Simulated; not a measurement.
# MoSe (Pm-3m) in the unnamed code: convergence with k mesh

Aim: find how far k mesh must go before the results for MoSe settle, at r2SCAN. This setting moves, with any that are tied to it; all else stays.

All numbers are computed with the unnamed code; they aren't measurements. Logs are shortened: lines on timing, memory, paths and dates and some standing lists are left out, and cuts for length are marked.

## (1) Starting point

The structure is cubic, space group Pm-3m (No. 221). Conventional cell: a = 3.500 Å, b = 3.500 Å, c = 3.500 Å, α = 90.00°, β = 90.00°, γ = 90.00°. Mo (site symmetry m-3m) has 8 Se at 3.03 Å as nearest neighbours. Se (site symmetry m-3m) has 8 Mo at 3.03 Å as nearest neighbours.

The cell was built by a generator and needn't be a form met in nature.

## (2) With k mesh 2 × 2 × 2

Contents of input.yaml:

```yaml
crystal:
  lattice:
    - [3.50022959, 0.0, 0.0]
    - [0.0, 3.50022959, 0.0]
    - [0.0, 0.0, 3.50022959]
  atoms:
    - { symbol: Mo, position: [0.0, 0.0, 0.0] }
    - { symbol: Se, position: [0.5, 0.5, 0.5] }
hamiltonian:
  xc: r2scan
  pseudopotentials: { kind: paw, source: jth }
kpoints:
  mp_grid: { grid: [2, 2, 2] }
scf:
  occupations: { method: gaussian, width: 0.05 }
output:
  forces: true
  stress: true
  eigenvalues: true
```

Potentials or basis: JTH PAW.

Run with:

```sh
> dft run input.yaml --threads 2 --pin off --max-ram 5632MiB --backend cpu --events-out ev --progress --plain --runs-dir out
```

Standard output:

```text
Warning: the checks of this Mo dataset prove no rule for summing its radial tables, as where they were carried onto another mesh than they were made on, and Gregory's rule is taken, under which a leading mesh point left out moves its sums only by what lay on the interval it spanned. That does not make them correct, and they differ from Quantum ESPRESSO's on this file; a re-export a fraction of a mesh step off can move them. hamiltonian.pseudopotentials.radial_quadrature: simpson_from_first_knot sums it by `pw.x`'s rule; on a PAW file no value gives `pw.x`'s numbers. What more to know: hamiltonian.pseudopotentials.radial_quadrature, in the input reference
Warning: the checks of this Se dataset prove no rule for summing its radial tables, as where they were carried onto another mesh than they were made on, and Gregory's rule is taken, under which a leading mesh point left out moves its sums only by what lay on the interval it spanned. That does not make them correct, and they differ from Quantum ESPRESSO's on this file; a re-export a fraction of a mesh step off can move them. hamiltonian.pseudopotentials.radial_quadrature: simpson_from_first_knot sums it by `pw.x`'s rule; on a PAW file no value gives `pw.x`'s numbers. What more to know: hamiltonian.pseudopotentials.radial_quadrature, in the input reference
Warning: RAYON_NUM_THREADS=2 ignored (pool sized by the plan → 2); use --threads N
Engine: dft, aarch64-unknown-linux-gnu
Pseudopotentials: kind: paw
Pseudopotential: Mo, paw, valence charge 14, recommended cutoff 1800 eV (normal), Mo.paw
Pseudopotential: Se, paw, valence charge 6, recommended cutoff 270 eV (normal), Se.paw
Functional definition: r2SCAN
  parameter k0 = 0.174
  parameter k1 = 0.065
  parameter a1 = 4.9479
  exchange = r2scan_x(k0 = k0, k1 = k1, a1 = a1)
  correlation = r2scan_c
Crystal: 2 atoms, lattice volume = 42.883 Å³
Basis set: ecut = 1800 eV, 7441 PW (Γ), exchange–correlation on 240×240×240 points (64 copies of the dense FFT grid, shifted against one another)
Bands: 14, of which v1, the nominal top of the filled ones, is band 10 counted from 1 (9 counted from 0)
Symmetry: 48 space group operations
Space group: Pm-3m (ITA 221), of the structure as read, at distance tolerance 3.5e-5 Å
k-points: 4 of 8
Non-local potential: Mo, projectors of the file, l = 0: 2, l = 1: 2, l = 2: 2
Non-local potential: Se, projectors of the file, l = 0: 2, l = 1: 2
PAW form: soft (Blöchl's): semilocal exchange-correlation on the pseudo side does not see the compensation charge
PAW frozen core: Mo, regenerated for the run's functional (the file was generated under x = pbe(κ = 0.804, μ = 0.2195149727645171), c = pbe(β = 0.06672455060314922))
PAW frozen core: Se, regenerated for the run's functional (the file was generated under x = pbe(κ = 0.804, μ = 0.2195149727645171), c = pbe(β = 0.06672455060314922))
PAW one-centre angular grid: Mo, 590 points (default); XC on 160 Gauss nodes
PAW one-centre angular grid: Se, 302 points (default); XC on 160 Gauss nodes
Initial density: superposition of atomic densities (chi_scale 0.1, normalization cell, long waves kept (reshape's long-wave potential 0.00 eV rms))
Initial wavefunctions: pseudopotential atomic-orbital guess
Functional: x = r2scan, c = r2scan; τ floored in thin density (d = 2e-4 eV/Å³)
SCF iter   1: F=—  HF=-7546.348228 eV  |F-HF|=—  |Δ(HF+E_count)|=         —  Δρ=6.11e-2  dr2=3.13e0  dr2_τ=7.57e-2  ethr=3.10e-3  ⟨swp⟩=8.2  Hψ=391  notcnv=0
preconditioner: auto → none  [insulator: Δε(μ)=0.787 eV  Ē_g=7.032 eV  σ=0.050 eV  W_gap=0.67  n_scr=6 (ndim 8)  ℏωp=19.6 eV  f_vac=0.000  D(μ)=7.71/eV (n_scr^D=146)  ε∞_Penn≈8.8]
SCF iter   2: F=—  HF=-7547.076582 eV  |F-HF|=—  |Δ(HF+E_count)|=   7.28e-1  Δρ=1.06e-1  dr2=9.71e0  dr2_τ=3.19e-1  ethr=3.10e-3  ⟨swp⟩=3.8  Hψ=157  notcnv=0  defer=2  recentre
SCF iter   3: F=—  HF=-7545.833766 eV  |F-HF|=—  |Δ(HF+E_count)|=    1.24e0  Δρ=2.65e-2  dr2=6.06e-1  dr2_τ=1.07e-2  ethr=3.10e-3  ⟨swp⟩=2.8  Hψ=140  notcnv=0  defer=2
SCF iter   4: F=—  HF=-7545.752841 eV  |F-HF|=—  |Δ(HF+E_count)|=   8.09e-2  Δρ=1.84e-2  dr2=2.87e-1  dr2_τ=8.30e-3  ethr=3.03e-3  ⟨swp⟩=2.0  Hψ=106  notcnv=0  defer=2
SCF iter   5: F=—  HF=-7545.730659 eV  |F-HF|=—  |Δ(HF+E_count)|=   2.22e-2  Δρ=3.65e-3  dr2=1.08e-2  dr2_τ=1.48e-3  ethr=1.44e-3  ⟨swp⟩=1.8  Hψ=64  notcnv=0  defer=2
SCF iter   6: F=—  HF=-7545.733339 eV  |F-HF|=—  |Δ(HF+E_count)|=   2.68e-3  Δρ=5.10e-3  dr2=2.45e-2  dr2_τ=2.96e-4  ethr=5.42e-5  ⟨swp⟩=1.0  Hψ=54  notcnv=0  defer=2
SCF iter   7: F=—  HF=-7545.732072 eV  |F-HF|=—  |Δ(HF+E_count)|=   1.27e-3  Δρ=3.77e-3  dr2=1.33e-2  dr2_τ=8.03e-5  ethr=5.42e-5  ⟨swp⟩=1.0  Hψ=54  notcnv=0  defer=2
SCF iter   8: F=—  HF=-7545.731091 eV  |F-HF|=—  |Δ(HF+E_count)|=   9.81e-4  Δρ=4.39e-4  dr2=1.65e-4  dr2_τ=2.84e-5  ethr=5.42e-5  ⟨swp⟩=1.0  Hψ=54  notcnv=0  defer=2
SCF iter   9: F=—  HF=-7545.731104 eV  |F-HF|=—  |Δ(HF+E_count)|=   1.29e-5  Δρ=7.50e-5  dr2=3.41e-6  dr2_τ=7.11e-8  ethr=8.26e-7  ⟨swp⟩=1.0  Hψ=54  notcnv=0  defer=2
SCF iter  10: F=—  HF=-7545.731031 eV  |F-HF|=—  |Δ(HF+E_count)|=   7.35e-5  Δρ=5.55e-5  dr2=2.80e-6  dr2_τ=8.17e-8  ethr=1.71e-8  ⟨swp⟩=2.2  Hψ=82  notcnv=0  defer=2
SCF iter  11: F=-7545.731031 eV  HF=-7545.731031 eV  |F-HF|=4.17e-8  |Δ(HF+E_count)|=   1.32e-7  Δρ=8.51e-6  dr2=6.22e-8  dr2_τ=7.94e-9  ethr=5.00e-10  ⟨swp⟩=5.8  Hψ=246  notcnv=0
SCF 1 converged in 11 iterations: F = -7545.731031 eV  dr2 = 6.22e-8
SCF converged after 11 iterations
Free energy (F): -7545.731031 eV
Harris-Foulkes:  -7545.731031 eV  (|F-HF|=4.17e-8)
Internal energy: -7545.718881 eV  (E = F + TS)
E sigma→0 (E₀):  -7545.724956 eV
Entropy (-TS):   -0.012150 eV (-6.075 meV/atom)
Fermi energy:    10.939709 eV
--- Per-component energies (eV) ---
  E_band       = -177.702106
  E_kinetic    = 351.999533
  E_local      = -1348.127009  (includes V_loc(G=0)·N_el)
  E_nonlocal   = 450.005726
  E_hartree    = 444.340459
  E_xc         = -255.205146
  E_vxc        = -249.746409  (∫ρ·V_xc dr)
  E_paw        = -5557.223914  (= ΣΔE_a)
  E_vpaw       = -285.634880  (= ΣTr[D̂ρ^β])
  E_aug_tail   = 0.000020  (compensation charges beyond the density's cutoff)
  E_vtau       = 15.111710  (kinetic-family band-sum trace: ∫τ·v_τ [+ j·A + Jᵃ·Aᵃ] dr)
  E_ewald      = -1631.122402
  E_core_change = -0.386148  (= ΣΔE_core)
  E_smearing   = -0.012150  (= −TS)
  E_closure    = -0.000000  (closes the sum)
  Σ components = -7545.731031   (vs F -7545.731031, Δ=0.00e0)
--- Forces (eV/Å), atoms counted from 1 ---
  atom   1  Mo     0.00000000     0.00000000     0.00000000
  atom   2  Se    -0.00000000     0.00000000    -0.00000000
  max |Σ_I F_I| component: 3.72e-24 eV/Å
--- Stress (GPa, compression-positive) ---
      -25.665992       0.000000       0.000000
        0.000000     -25.665992       0.000000
        0.000000       0.000000     -25.665992
  P = ⅓ Tr σ = -25.6660 GPa (-256.660 kbar)
--- Band table (eV) ---
  k-point 0: bands = ["-52.3774", "-25.6313", "-25.6313", "-25.6313", "-3.4035", "8.9459", "8.9459", "9.7468", "9.7468", "9.7468", "11.4007", "11.4007", "11.4007", "12.5093"]
  k-point 1: bands = ["-52.3726", "-25.7149", "-25.6240", "-25.6240", "-2.4376", "4.6340", "8.4865", "8.4865", "9.4372", "11.5768", "12.1931", "13.8002", "13.8002", "15.8396"]
  k-point 2: bands = ["-52.3679", "-25.7044", "-25.7044", "-25.6173", "-1.9992", "6.5580", "6.5580", "9.0593", "10.5273", "10.5273", "10.8867", "10.9176", "12.3472", "14.6560"]
  k-point 3: bands = ["-52.3632", "-25.6952", "-25.6952", "-25.6952", "-1.1782", "5.8451", "5.8451", "5.8451", "12.4016", "12.4016", "13.9851", "13.9851", "13.9851", "14.2078"]
```

It took 5.4 s on 2 threads of Arm Neoverse V1, shared host; peak memory 1.3 GiB.

Results:

* Free energy: -7545.7310 eV
* Pressure: -25.7 GPa
* Band gap on the k mesh: none (metal or under the smearing width)

## (3) With k mesh 3 × 3 × 3

Edit input.yaml of step 2 so:

```diff
@@ -12,3 +12,3 @@
 kpoints:
-  mp_grid: { grid: [2, 2, 2] }
+  mp_grid: { grid: [3, 3, 3] }
 scf:
```

Potentials or basis: JTH PAW.

Run with:

```sh
> dft run input.yaml --threads 2 --pin off --max-ram 5632MiB --backend cpu --events-out ev --progress --plain --runs-dir out
```

It took 4.8 s on 2 threads of Arm Neoverse V1, shared host; peak memory 1.3 GiB.

Results:

```yaml
Free_energy: -7545.7386 eV
Pressure: -28.5 GPa
Band_gap_on_the_k_mesh: none (metal or under the smearing width)
```

## (4) With k mesh 4 × 4 × 4

Edit input.yaml of step 3 so:

```diff
@@ -12,3 +12,3 @@
 kpoints:
-  mp_grid: { grid: [3, 3, 3] }
+  mp_grid: { grid: [4, 4, 4] }
 scf:
```

Run with:

```sh
> dft run input.yaml --threads 2 --pin off --max-ram 5632MiB --backend cpu --events-out ev --progress --plain --runs-dir out
```

It took 5.9 s on 2 threads of Arm Neoverse V1, shared host; peak memory 1.3 GiB.

What came out:

| Quantity | Value |
| --- | --- |
| Free energy | -7546.0568 eV |
| Pressure | -28.3 GPa |
| Band gap on the k mesh | none (metal or under the smearing width) |

## (5) With k mesh 6 × 6 × 6

Edit input.yaml of step 4 so:

```diff
@@ -12,3 +12,3 @@
 kpoints:
-  mp_grid: { grid: [4, 4, 4] }
+  mp_grid: { grid: [6, 6, 6] }
 scf:
```

Run with:

```sh
> dft run input.yaml --threads 2 --pin off --max-ram 5632MiB --backend cpu --events-out ev --progress --plain --runs-dir out
```

It took 8.3 s on 2 threads of Arm Neoverse V1, shared host; peak memory 1.4 GiB.

What came out:

```
Free energy            : -7546.0244 eV
Pressure               : -28.4 GPa
Band gap on the k mesh : none (metal or under the smearing width)
```

## (6) With k mesh 7 × 7 × 7

Edit input.yaml of step 5 so:

```diff
@@ -12,3 +12,3 @@
 kpoints:
-  mp_grid: { grid: [6, 6, 6] }
+  mp_grid: { grid: [7, 7, 7] }
 scf:
```

Potentials or basis: JTH PAW.

Run with:

```sh
> dft run input.yaml --threads 2 --pin off --max-ram 5632MiB --backend cpu --events-out ev --progress --plain --runs-dir out
```

It took 8.6 s on 2 threads of Arm Neoverse V1, shared host; peak memory 1.4 GiB.

The run converged. Its results:

| Property | Result |
| --- | --- |
| Free energy | -7546.0459 eV |
| Pressure | -28.1 GPa |
| Band gap on the k mesh | none (metal or under the smearing width) |

## (7) With k mesh 9 × 9 × 9

Edit input.yaml of step 6 so:

```diff
@@ -12,3 +12,3 @@
 kpoints:
-  mp_grid: { grid: [7, 7, 7] }
+  mp_grid: { grid: [9, 9, 9] }
 scf:
```

Run with:

```sh
> dft run input.yaml --threads 2 --pin off --max-ram 5632MiB --backend cpu --events-out ev --progress --plain --runs-dir out
```

Run time: 12 s. Hardware: 2 threads of Arm Neoverse V1, shared host; peak memory 1.4 GiB.

Results (log left out):

| Item | Value |
| --- | --- |
| Free energy | -7546.0384 eV |
| Pressure | -28.3 GPa |
| Band gap on the k mesh | none (metal or under the smearing width) |

## (8) With k mesh 10 × 10 × 10

Edit input.yaml of step 7 so:

```diff
@@ -12,3 +12,3 @@
 kpoints:
-  mp_grid: { grid: [9, 9, 9] }
+  mp_grid: { grid: [10, 10, 10] }
 scf:
```

Run with:

```sh
> dft run input.yaml --threads 2 --pin off --max-ram 5632MiB --backend cpu --events-out ev --progress --plain --runs-dir out
```

Wall time 17 s (2 threads of Arm Neoverse V1, shared host); peak memory 1.5 GiB.

Results (log left out):

```
Free energy            : -7546.0391 eV
Pressure               : -28.1 GPa
Band gap on the k mesh : none (metal or under the smearing width)
```

## (9) With k mesh 12 × 12 × 12

Edit input.yaml of step 8 so:

```diff
@@ -12,3 +12,3 @@
 kpoints:
-  mp_grid: { grid: [10, 10, 10] }
+  mp_grid: { grid: [12, 12, 12] }
 scf:
```

Potentials or basis: JTH PAW.

Run with:

```sh
> dft run input.yaml --threads 2 --pin off --max-ram 5632MiB --backend cpu --events-out ev --progress --plain --runs-dir out
```

Wall time 22 s (2 threads of Arm Neoverse V1, shared host); peak memory 1.6 GiB.

The run converged. Its results:

* Free energy: -7546.0423 eV
* Pressure: -28.2 GPa
* Band gap on the k mesh: none (metal or under the smearing width)

## (10) Summary

```
      k mesh  energy less the tightest run, at zero smearing (meV/atom)  pressure (GPa)  SCF cycles  CPU time (s)  peak memory (GiB)
   2 × 2 × 2                                                     157.71          -25.67          11            10                1.3
   3 × 3 × 3                                                     153.07          -28.53           9           9.4                1.3
   4 × 4 × 4                                                      -6.42          -28.33           8            12                1.3
   6 × 6 × 6                                                       9.05          -28.41           8            16                1.4
   7 × 7 × 7                                                      -0.98          -28.10           9            17                1.4
   9 × 9 × 9                                                       1.80          -28.27           8            23                1.4
10 × 10 × 10                                                       2.06          -28.08           9            33                1.5
12 × 12 × 12                                                       0.00          -28.20           8            44                1.6
```

Not settled before the last step: the energy (to 1 meV/atom), the pressure (to 0.1 GPa). Meshes of other sizes hit other points, so gaps and Fermi surfaces needn't settle smoothly. The tightest run that finished is the yardstick and may itself not be fully converged.

Caveats: the pressure on the cell as given is tens of GPa.
